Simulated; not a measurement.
# NiO2: a trial structure relaxed

Aim: relax NiO2 from this start, AlB2 type (P6/mmm, No. 191), and see where it ends.

Computed with an electronic-structure code (DFT PBE, scalar-relativistic, plane waves, PAW, unless a step's input says otherwise).

1 further run of the same task is left out (it didn't finish).

**1. Starting point**

The structure is hexagonal, space group P6/mmm (No. 191). Conventional cell: a = 3.451 Å, b = 3.451 Å, c = 3.726 Å, α = 90.00°, β = 90.00°, γ = 120.00°. Around Ni (site symmetry 6/mmm) lie 12 O at 2.73 Å. O (site symmetry -6m2) is surrounded by 3 O at 1.99 Å and 6 Ni at 2.73 Å.

Structure file:

```cif
data_structure
_symmetry_space_group_name_H-M 'P6/mmm'
_symmetry_Int_Tables_number 191
_cell_length_a 3.4505
_cell_length_b 3.4505
_cell_length_c 3.7257
_cell_angle_alpha 90.000
_cell_angle_beta 90.000
_cell_angle_gamma 120.000
_cell_volume 38.42
loop_
_atom_site_label
_atom_site_type_symbol
_atom_site_symmetry_multiplicity
_atom_site_Wyckoff_symbol
_atom_site_fract_x
_atom_site_fract_y
_atom_site_fract_z
_atom_site_occupancy
Ni1 Ni 1 a 0.00000 0.00000 0.00000 1
O1 O 2 d 0.33333 0.66667 0.50000 1
```

**2. Probe: one point at the start**

input.yaml reads:

```yaml
crystal:
  lattice:
    - [3.4505430066, 0.0, 0.0]
    - [-1.7252715033, 2.9882579006, 0.0]
    - [0.0, 0.0, 3.7256693593]
  atoms:
    - { symbol: Ni, position: [0.0, 0.0, 0.0], spin: 2.0 }
    - { symbol: O, position: [0.3333333333, 0.6666666667, 0.5] }
    - { symbol: O, position: [0.6666666667, 0.3333333333, 0.5] }
basis:
  ecutwfc: 420
kpoints:
  mp_grid: { grid: [6, 6, 6] }
hamiltonian:
  xc: pbe
scf:
  occupations: { method: gaussian, width: 0.1 }
  lower_state_search: "off"
output:
  forces: true
  stress: true
  eigenvalues: true
  populations: true
magnetization:
  spin_polarized: true
```

Command:

```
$ dft run input.yaml --threads 1 --pin off --max-ram 2560MiB --backend cpu --events-out ev --progress --plain --runs-dir out
```

The program printed, cut to the lines that bear on the results:

```text
[...]
SCF converged after 21 iterations
Magnetization: 1.8870 μB (15.9435 up, 14.0565 down)
Absolute magnetization: 1.9418 μB (∫|ρ↑−ρ↓|, with the PAW one-centre terms)
Spin contamination: 0.0228 ħ² per cell (⟨S²⟩ above its minimum at these occupations)
Per-site moments (μB) at R_I (Å): [(1.305915345725769, 1.12506696608393), (0.28248039197081903, 0.8217709226603711), (0.2824803919708189, 0.8217709226603711)]
Free energy (F): -6965.332027 eV
[...]
E sigma→0 (E₀):  -6965.319754 eV
Entropy (-TS):   -0.024545 eV (-8.182 meV/atom)
Fermi energy:    6.183261 eV
[...]
--- Forces (eV/Å), atoms counted from 1 ---
  atom   1  Ni     0.00000000     0.00000000     0.00000000
  atom   2  O      0.00000000     0.00000000     0.00000000
  atom   3  O      0.00000000     0.00000000     0.00000000
[...]
--- Stress (GPa, compression-positive) ---
       -6.115715       0.000000       0.000000
        0.000000      -6.115715       0.000000
        0.000000       0.000000     -28.328608
  P = ⅓ Tr σ = -13.5200 GPa (-135.200 kbar)
--- Band table (eV; the first three rows and the last of 56) ---
  k-point 0 ↑: bands = ["-97.3111", "-57.9420", "-57.6100", "-57.6100", "-13.5656", "-8.6012", "1.7209", "1.7209", "1.9578", "4.2159", "4.2617", "4.2617", "4.7533", "4.7533", "5.5590", "5.9414", "5.9620", "5.9620", "18.0102", "18.2895"]
[...]
--- Löwdin populations: 3 sites ---
  site symbol       q [e]    m [muB]
     0     Ni     17.0889     1.2810
     1      O      6.4073     0.3100
     2      O      6.4073     0.3100
  spilling = 0.003219 (of n_electrons = 30.000000)
```

Wall time 2.6 s (1 thread of Intel Xeon 6975P-C (Granite Rapids), shared host); peak memory 0.34 GiB.

By site:

| atom | moment in the atom's sphere (μB) | Löwdin electrons |
| --- | --- | --- |
| Ni1 | 1.31 | 17.09 |
| O2 | 0.28 | 6.41 |
| O3 | 0.28 | 6.41 |

The probe gives pressure -13.5 GPa, largest force 0.00 eV/Å, gap on this mesh none (metal). Stress or forces are large, so a loose relaxation on a coarse mesh comes first.

[end of part 1 of 3]
